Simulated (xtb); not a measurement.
# GFN0-xTB run of C2H6GeN2 (SMILES [H]/N=[CH]\[GeH2][N]=C)

What is the electronic atomisation energy of C2H6GeN2 at GFN0-xTB? 

The results are computed with xtb 6.7.1.

6 further runs of the same task are left out: 6 set aside as unsound or not needed.

## 1. The molecule

C2H6GeN2: 11 atoms, total charge 0, spin state singlet. As SMILES, `[H]/N=[CH]\[GeH2][N]=C`. The shape comes from GFN2-xTB, which is rough for such elements, and wasn't checked as a minimum. This is one conformer, not always the lowest.

Bond lengths: C1–N2 1.251 Å, N2–Ge3 1.825 Å, Ge3–C4 1.991 Å, C4–N5 1.250 Å, C1–H6 1.089 Å, C1–H7 1.094 Å, Ge3–H8 1.503 Å, Ge3–H9 1.523 Å, C4–H10 1.089 Å, N5–H11 1.021 Å. Some angles: C1–N2–Ge3 132.4°, N2–Ge3–C4 104.5°, Ge3–C4–N5 127.7°, N2–C1–H6 119.1°, N2–C1–H7 125.3°, N2–Ge3–H8 102.4°, N2–Ge3–H9 117.4°, C4–Ge3–H8 111.8°, C4–Ge3–H9 112.1°, Ge3–C4–H10 116.4°.

## 2. Energy and gradient at GFN0-xTB

start.xyz reads:

```xyz
11
C2H6GeN2
C     -1.882840     1.026910     0.544610
N     -1.148250     0.054920     0.259130
Ge     0.546670    -0.397100     0.764450
C      1.560510    -0.516020    -0.944540
N      1.101500    -0.675780    -2.096340
H     -2.866360     1.100640     0.083600
H     -1.624850     1.832950     1.238200
H      0.347570    -1.749260     1.389710
H      1.238200     0.503720     1.778820
H      2.644450    -0.439990    -0.870470
H      0.083400    -0.741000    -2.147180
```

The run is started by

```sh
$ xtb start.xyz --gfn 0 --grad -P 1 | tee start.out
```

The log of the run:

```text
* xtb version 6.7.1
[...]
          :  # basis functions                  38          :
[...]
          :  # electrons                        28          :
[...]
 Zeroth order Hamiltonian       ...        0 min,  0.000 sec ( 12.175%)
[...]
         ::                     SUMMARY                     ::
         :::::::::::::::::::::::::::::::::::::::::::::::::::::
         :: total energy             -15.458247608456 Eh    ::
         :: gradient norm              0.048421816483 Eh/a0 ::
         :: HOMO-LUMO gap              3.255850441561 eV    ::
         ::.................................................::
         :: H0 energy                -15.422494120528 Eh    ::
         :: repulsion energy           0.198485644314 Eh    ::
         :: electrostat energy        -0.210417611041 Eh    ::
         :: -> Gsolv                   0.000000000000 Eh    ::
         ::    -> Gsasa                0.000000000000 Eh    ::
         ::    -> Gshift               0.000000000000 Eh    ::
         :: dispersion energy         -0.002841936926 Eh    ::
         :: short-range corr.         -0.020979584274 Eh    ::
         :: add. restraining           0.000000000000 Eh    ::
         :: total charge              -0.000000000000 e     ::
         :::::::::::::::::::::::::::::::::::::::::::::::::::::
[...]
        14        2.0000           -0.4191776             -11.4064 (HOMO)
        15                         -0.2995273              -8.1506 (LUMO)
[...]
     #   Z          covCN         q      C6AA      α(0)
     1   6 C        2.808     0.238    24.325     8.054
     2   7 N        1.743    -0.811    45.834    10.055
     3  32 Ge       3.642     0.722   172.242    23.424
     4   6 C        2.718     0.063    28.070     8.645
     5   7 N        1.778    -0.813    45.982    10.078
     6   1 H        0.925     0.100     1.784     2.089
     7   1 H        0.924     0.059     2.215     2.327
     8   1 H        0.937    -0.055     4.222     3.213
     9   1 H        0.932    -0.092     5.281     3.593
    10   1 H        0.925     0.141     1.456     1.887
    11   1 H        0.860     0.450     0.398     0.989
[...]
     #   Z sym  total        # sym  WBO       # sym  WBO       # sym  WBO
 ---------------------------------------------------------------------------
     1   6 C    3.877 --     2 N    1.874     6 H    0.967     7 H    0.955
     2   7 N    2.998 --     1 C    1.874     3 Ge   0.995
     3  32 Ge   3.830 --     2 N    0.995     4 C    0.890     8 H    0.881
                             9 H    0.879
     4   6 C    3.852 --     5 N    1.907    10 H    0.945     3 Ge   0.890
     5   7 N    2.986 --     4 C    1.907    11 H    0.969
     6   1 H    1.004 --     1 C    0.967
     7   1 H    0.988 --     1 C    0.955
     8   1 H    0.974 --     3 Ge   0.881
     9   1 H    0.976 --     3 Ge   0.879
    10   1 H    1.007 --     4 C    0.945
    11   1 H    0.996 --     5 N    0.969
 ---------------------------------------------------------------------------
[...]
          | TOTAL ENERGY              -15.458247608456 Eh   |
          | GRADIENT NORM               0.048421816483 Eh/α |
          | HOMO-LUMO GAP               3.255850441561 eV   |
           -------------------------------------------------
[...]
```

Standard error:

```text
normal termination of xtb
```

It took 0.03 s on 1 thread of Intel Xeon Platinum 8488C (Sapphire Rapids), shared host.

## 3. The C atom: a single-point energy at GFN0-xTB

mol.coord reads:

```
$coord
      0.000000000000      0.000000000000      0.000000000000  c
$end
```

Run the same way, it converges to -1.87986 Eh (log not shown).

## 4. The Ge atom: the energy at GFN0-xTB

mol.xyz reads:

```xyz
1

Ge     0.00000     0.00000     0.00000
```

Run the same way, it converges to -1.82031 Eh (log not shown).

## 5. The H atom: a single-point energy at GFN0-xTB

input.inp reads:

```
$chrg 0
$spin 1
$end
```

coord reads:

```
$coord angs
     0.0000000     0.0000000     0.0000000  H
$end
```

Run the same way, it converges to -0.43814 Eh (log not shown).

## 6. The N atom: a single-point energy at GFN0-xTB

struc.xyz reads:

```xyz
1

N      0.00000000     0.00000000     0.00000000
```

Run the same way, it converges to -2.65700 Eh (log not shown).

## 7. What came out

Level: GFN0-xTB.

| quantity | value |
| --- | --- |
| molecule: total energy | -15.45825 Eh |
| molecule: dipole moment | 4.37 D |
| molecule: HOMO energy | -11.41 eV |
| molecule: LUMO energy | -8.15 eV |
| molecule: HOMO–LUMO gap | 3.26 eV |
| molecule: dispersion energy | -7.46 kJ/mol |
| molecule: largest force on an atom | 1.724 eV/Å |
| molecule: mean polarisability (D4 model) | 74.4 bohr³ |
| C atom: total energy | -1.87986 Eh |
| C atom: dipole moment | 0.00 D |
| C atom: HOMO energy (partly filled) | -9.80 eV |
| C atom: LUMO energy | -9.80 eV |
| C atom: mean polarisability (D4 model) | 12.3 bohr³ |
| Ge atom: total energy | -1.82031 Eh |
| Ge atom: dipole moment | 0.00 D |
| Ge atom: HOMO energy (partly filled) | -9.18 eV |
| Ge atom: LUMO energy | -9.18 eV |
| Ge atom: mean polarisability (D4 model) | 41.6 bohr³ |
| H atom: total energy | -0.43814 Eh |
| H atom: dipole moment | 0.00 D |
| H atom: HOMO energy (partly filled) | -11.92 eV |
| H atom: mean polarisability (D4 model) | 5.0 bohr³ |
| N atom: total energy | -2.65700 Eh |
| N atom: dipole moment | 0.00 D |
| N atom: HOMO energy (partly filled) | -11.54 eV |
| N atom: mean polarisability (D4 model) | 7.5 bohr³ |
| electronic atomisation energy | 52.664 eV |

What this shows: The method runs without spin polarisation, so open shells lack the exchange term that lowers high spin: such energies come out too high. The largest force (molecule) is 1.72 eV/Å: the shape isn't a stationary point for this species at this level. Taking the molecule apart into free atoms costs 52.66 eV (5081 kJ/mol), before zero-point energy and without spin-orbit coupling. Tight-binding and semi-empirical models aren't fitted to free atoms, so this value can be far from the true one.
